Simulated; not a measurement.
# CH2FSi2+: an energy map over angle Si2–C3–Si4 and change of the bonds C3–Si2, C3–Si4, all alike, part 2 of 2

A grid of calculations on CH2FSi2, SMILES F[SiH+]C#[SiH], charge +1, to see where the energy is lowest and how it rises around there.

RKS PBE0-D4/def2-TZVP. The steps go on from the part before.

### 4 Grid point (141.8°, −0.043 Å)

File input.yaml:

```yaml
crystal:
  periodic: [false, false, false]
  atoms:
    - { symbol: F, position_ang: [-0.890492, -2.209942, 0.941091] }
    - { symbol: Si, position_ang: [-0.489675, -0.711167, 0.896508] }
    - { symbol: C, position_ang: [0.154433, -0.05709, -0.495] }
    - { symbol: Si, position_ang: [0.704644, 1.293299, -1.087945] }
    - { symbol: H, position_ang: [-0.754698, -0.045834, 2.174691] }
    - { symbol: H, position_ang: [1.281438, 2.21838, -2.078932] }
total_charge: 1
basis:
  gaussian: { orbitals: def2-TZVP }
hamiltonian:
  xc: pbe0
  dispersion: d4
output:
  forces: true
```

Launch:

```console
dft run input.yaml --threads 1 --pin off --max-ram 2560MiB --backend cpu --events-out ev --progress --plain --runs-dir out
```

The program printed:

```text
Warning: RAYON_NUM_THREADS=1 ignored (pool sized by the plan → 1); use --threads N
Engine: dft, aarch64-unknown-linux-gnu
Functional definition: PBE0
  parameter a = 0.25
  parameter kappa = 0.804
  parameter beta = 0.06672455060314922
  exchange = (1 - a)*pbe_x(kappa = kappa, mu = beta*pi^2/3) + a*exact_x
  correlation = pbe_c(beta = beta)
960 factors; their error is unknown
mean field evaluation 1: about -19499.5116 eV, gradient 1.1e2 eV
mean field evaluation 2: about -19403.0039 eV, gradient 1.9e2 eV
mean field evaluation 4: about -19521.4277 eV, gradient 2.2e1 eV
mean field evaluation 8: about -19522.9331 eV, gradient 2.5e-1 eV
mean field evaluation 16: about -19523.0116 eV, gradient 2.5e-5 eV
mean field -19523.01160413 eV, -717.4574432793 hartree, gradient 2.5e-5 eV, S^2 0.000000; 0 other end points of the search recorded, 0 dependent functions left out
the calculation of the forces begins
reference -19523.01163337 eV, -717.4574443537 hartree; 22, 22 occupied and 126, 126 virtual orbitals, 960 factors
Total energy: -19523.12408493 eV, -717.4615768723 hartree
Atom 0 at    -0.890492    -2.209942     0.941091 Å, force    -0.032745    -0.038862     0.064523 eV/Å
Atom 1 at    -0.489675    -0.711167     0.896508 Å, force    -0.607414    -0.724907     1.237293 eV/Å
Atom 2 at     0.154433    -0.057090    -0.495000 Å, force    -0.229003    -1.232386    -0.259536 eV/Å
Atom 3 at     0.704644     1.293299    -1.087945 Å, force     0.876805     1.973463    -1.079719 eV/Å
Atom 4 at    -0.754698    -0.045834     2.174691 Å, force    -0.009231    -0.017879     0.011321 eV/Å
Atom 5 at     1.281438     2.218380    -2.078932 Å, force     0.001588     0.040572     0.026119 eV/Å
Dipole moment:     0.380083     1.156046    -0.242044 e Å
```

It took 4.9 s on 1 thread of Arm Neoverse V1, shared host; peak memory 0.26 GiB.

Energy on the map's scale: 0.10 eV.

### 5 Grid point (149.5°, 0.003 Å)

File input.yaml:

```yaml
crystal:
  periodic: [false, false, false]
  atoms:
    - { symbol: F, position_ang: [-0.883675, -2.335736, 0.826498] }
    - { symbol: Si, position_ang: [-0.514437, -0.829165, 0.88013] }
    - { symbol: C, position_ang: [0.154433, -0.05709, -0.495] }
    - { symbol: Si, position_ang: [0.738956, 1.280434, -1.197968] }
    - { symbol: H, position_ang: [-0.812947, -0.24915, 2.192049] }
    - { symbol: H, position_ang: [1.318224, 2.130682, -2.252505] }
total_charge: 1
basis:
  gaussian: { orbitals: def2-TZVP }
hamiltonian:
  xc: pbe0
  dispersion: d4
output:
  forces: true
```

Launch:

```console
dft run input.yaml --threads 1 --pin off --max-ram 2560MiB --backend cpu --events-out ev --progress --plain --runs-dir out
```

The program printed:

```text
Warning: RAYON_NUM_THREADS=1 ignored (pool sized by the plan → 1); use --threads N
Engine: dft, aarch64-unknown-linux-gnu
Functional definition: PBE0
  parameter a = 0.25
  parameter kappa = 0.804
  parameter beta = 0.06672455060314922
  exchange = (1 - a)*pbe_x(kappa = kappa, mu = beta*pi^2/3) + a*exact_x
  correlation = pbe_c(beta = beta)
960 factors; their error is unknown
mean field evaluation 1: about -19499.6654 eV, gradient 1.0e2 eV
mean field evaluation 2: about -19403.2350 eV, gradient 1.9e2 eV
mean field evaluation 4: about -19520.9695 eV, gradient 2.5e1 eV
mean field evaluation 8: about -19523.0290 eV, gradient 3.1e-1 eV
mean field evaluation 16: about -19523.1084 eV, gradient 3.0e-5 eV
mean field -19523.10844778 eV, -717.4610022177 hartree, gradient 3.0e-5 eV, S^2 0.000000; 0 other end points of the search recorded, 0 dependent functions left out
the calculation of the forces begins
reference -19523.10847703 eV, -717.4610032928 hartree; 22, 22 occupied and 126, 126 virtual orbitals, 960 factors
Total energy: -19523.21897505 eV, -717.4650640199 hartree
Atom 0 at    -0.883675    -2.335736     0.826498 Å, force     0.001615     0.003421    -0.004128 eV/Å
Atom 1 at    -0.514437    -0.829165     0.880130 Å, force     0.041626     0.054255    -0.074751 eV/Å
Atom 2 at     0.154433    -0.057090    -0.495000 Å, force     0.016581     0.068771     0.001518 eV/Å
Atom 3 at     0.738956     1.280434    -1.197968 Å, force    -0.059044    -0.124667     0.078342 eV/Å
Atom 4 at    -0.812947    -0.249150     2.192049 Å, force    -0.000221     0.000555    -0.001094 eV/Å
Atom 5 at     1.318224     2.130682    -2.252505 Å, force    -0.000557    -0.002335     0.000113 eV/Å
Dipole moment:     0.363402     1.099811    -0.235568 e Å
```

Wall time 4.5 s (1 thread of Arm Neoverse V1, shared host); peak memory 0.26 GiB.

Energy on the map's scale: 0.0005 eV.

### 6 Grid point (103.7°, −0.043 Å)

File input.yaml:

```yaml
crystal:
  periodic: [false, false, false]
  atoms:
    - { symbol: F, position_ang: [-0.943265, -1.552512, 1.590131] }
    - { symbol: Si, position_ang: [-0.413875, -0.190718, 1.06646] }
    - { symbol: C, position_ang: [0.154433, -0.05709, -0.495] }
    - { symbol: Si, position_ang: [0.58146, 1.45387, -0.606866] }
    - { symbol: H, position_ang: [-0.497041, 0.849501, 2.094898] }
    - { symbol: H, position_ang: [1.108107, 2.685285, -1.22069] }
total_charge: 1
basis:
  gaussian: { orbitals: def2-TZVP }
hamiltonian:
  xc: pbe0
  dispersion: d4
output:
  forces: true
```

Launch:

```console
dft run input.yaml --threads 1 --pin off --max-ram 2560MiB --backend cpu --events-out ev --progress --plain --runs-dir out
```

The program printed:

```text
Warning: RAYON_NUM_THREADS=1 ignored (pool sized by the plan → 1); use --threads N
Engine: dft, aarch64-unknown-linux-gnu
Functional definition: PBE0
  parameter a = 0.25
  parameter kappa = 0.804
  parameter beta = 0.06672455060314922
  exchange = (1 - a)*pbe_x(kappa = kappa, mu = beta*pi^2/3) + a*exact_x
  correlation = pbe_c(beta = beta)
960 factors; their error is unknown
mean field evaluation 1: about -19500.4654 eV, gradient 1.0e2 eV
mean field evaluation 2: about -19399.1167 eV, gradient 2.0e2 eV
mean field evaluation 4: about -19521.8260 eV, gradient 1.5e1 eV
mean field evaluation 8: about -19522.4987 eV, gradient 1.2e-1 eV
mean field evaluation 16: about -19522.5764 eV, gradient 1.1e-4 eV
mean field -19522.57644941 eV, -717.4414516383 hartree, gradient 1.8e-5 eV, S^2 0.000000; 0 other end points of the search recorded, 0 dependent functions left out
the calculation of the forces begins
reference -19522.57647828 eV, -717.4414526992 hartree; 22, 22 occupied and 126, 126 virtual orbitals, 960 factors
Total energy: -19522.68493247 eV, -717.4454383170 hartree
Atom 0 at    -0.943265    -1.552512     1.590131 Å, force    -0.054123     0.014299     0.167081 eV/Å
Atom 1 at    -0.413875    -0.190718     1.066460 Å, force    -0.853730    -0.812552     1.891597 eV/Å
Atom 2 at     0.154433    -0.057090    -0.495000 Å, force    -0.360111    -2.790802    -1.048610 eV/Å
Atom 3 at     0.581460     1.453870    -0.606866 Å, force     1.367127     3.607697    -1.284307 eV/Å
Atom 4 at    -0.497041     0.849501     2.094898 Å, force    -0.137665    -0.169820     0.272883 eV/Å
Atom 5 at     1.108107     2.685285    -1.220690 Å, force     0.038502     0.151177     0.001355 eV/Å
Dipole moment:     0.408261     1.233124    -0.266389 e Å
```

It took 4.9 s on 1 thread of Arm Neoverse V1, shared host; peak memory 0.26 GiB.

That is 0.53 eV from the zero.

### 7 Energy over the grid

121 points were computed. Energies in eV, from the relaxed molecule at the same level:

| change of the bonds C3–Si2, C3–Si4, all alike (Å) ↓, angle Si2–C3–Si4 (°) → | 103.7 | 111.3 | 118.9 | 126.5 | 134.2 | 141.8 | 149.5 | 157.1 | 164.7 | 172.4 | 180.0 |
| --- | --- | --- | --- | --- | --- | --- | --- | --- | --- | --- | --- |
| 0.283 | 1.61 | 1.64 | 1.70 | 1.78 | 1.86 | 1.96 | 2.05 | 2.15 | 2.25 | 2.34 | 2.43 |
| 0.236 | 1.21 | 1.23 | 1.27 | 1.32 | 1.39 | 1.46 | 1.54 | 1.62 | 1.70 | 1.78 | 1.85 |
| 0.190 | 0.87 | 0.86 | 0.88 | 0.91 | 0.96 | 1.01 | 1.07 | 1.14 | 1.20 | 1.27 | 1.33 |
| 0.143 | 0.58 | 0.54 | 0.54 | 0.55 | 0.58 | 0.61 | 0.66 | 0.70 | 0.75 | 0.81 | 0.86 |
| 0.096 | 0.38 | 0.31 | 0.28 | 0.27 | 0.28 | 0.29 | 0.32 | 0.35 | 0.39 | 0.43 | 0.48 |
| 0.050 | 0.28 | 0.18 | 0.12 | 0.09 | 0.08 | 0.08 | 0.09 | 0.11 | 0.14 | 0.17 | 0.21 |
| 0.003 | 0.32 | 0.19 | 0.10 | 0.05 | 0.02 | 0.00 | 0.00 | 0.01 | 0.02 | 0.05 | 0.08 |
| −0.043 | 0.53 | 0.36 | 0.25 | 0.18 | 0.13 | 0.10 | 0.08 | 0.07 | 0.08 | 0.10 | 0.13 |
| −0.090 | 0.97 | 0.76 | 0.62 | 0.52 | 0.45 | 0.40 | 0.37 | 0.36 | 0.36 | 0.37 | 0.39 |
| −0.136 | 1.65 | 1.41 | 1.24 | 1.11 | 1.03 | 0.97 | 0.93 | 0.90 | 0.89 | 0.89 | 0.91 |
| −0.183 | 2.68 | 2.39 | 2.19 | 2.05 | 1.95 | 1.87 | 1.82 | 1.78 | 1.77 | 1.76 | 1.78 |

On the same grid, largest force on an atom (eV/Å):

```
change of the bonds C3–Si2, C3–Si4, all alike (Å) ↓, angle Si2–C3–Si4 (°) →  103.7  111.3  118.9  126.5  134.2  141.8  149.5  157.1  164.7  172.4  180.0
                                                                      0.283    5.1    5.4    5.6    5.8    6.1    6.3    6.5    6.8    7.0    7.2    7.4
                                                                      0.236    4.7    4.9    5.2    5.4    5.7    5.9    6.1    6.4    6.6    6.8    6.9
                                                                      0.190    4.1    4.3    4.6    4.8    5.1    5.3    5.6    5.8    6.0    6.1    6.3
                                                                      0.143    3.4    3.4    3.7    4.0    4.2    4.5    4.7    4.9    5.1    5.2    5.4
                                                                      0.096    2.4    2.3    2.5    2.8    3.1    3.3    3.5    3.7    3.9    4.1    4.2
                                                                      0.050    1.2    1.2    1.2    1.4    1.6    1.9    2.1    2.3    2.4    2.6    2.7
                                                                      0.003    1.7    1.2    0.9    0.6    0.3    0.1    0.2    0.3    0.5    0.6    0.7
                                                                     −0.043    4.1    3.6    3.2    2.9    2.7    2.4    2.2    2.0    1.9    1.8    1.7
                                                                     −0.090    7.1    6.6    6.3    5.9    5.7    5.4    5.2    5.0    4.9    4.8    4.7
                                                                     −0.136   10.8   10.3    9.9    9.6    9.3    9.1    8.9    8.7    8.6    8.5    8.4
                                                                     −0.183   15.4   14.8   14.4   14.1   13.9   13.6   13.4   13.3   13.1   13.1   13.0
```

### 8 Outcome

What follows sums up all 2 parts.

| quantity | value |
| --- | --- |
| lowest point | (149.5°, 0.003 Å), 0.0005 eV |
| highest computed point | (103.7°, −0.183 Å), 2.68 eV above the lowest |
| largest force on an atom (eV/Å) | 0.1 at (141.8°, 0.003 Å) to 15.4 at (103.7°, −0.183 Å); 0.2 at the lowest point |
| time for the whole task | 11 min on 1 thread, shared host |

**Reading.** The lowest computed point is at (149.5°, 0.003 Å), 0.0005 eV from the relaxed molecule at the same level. The grid is coarse, so the lowest point of the scanned range may lie between grid points; coordinates that were held can hide deeper minima. The grid shows no other well, apart from its symmetry copies. The highest computed point, (103.7°, −0.183 Å), lies 2.68 eV above the lowest. Round the minimum the valley is somewhat tilted: raising angle Si2–C3–Si4 shifts the best value of the second coordinate downwards (coupling k₁₂/√(k₁₁k₂₂) about 0.3).
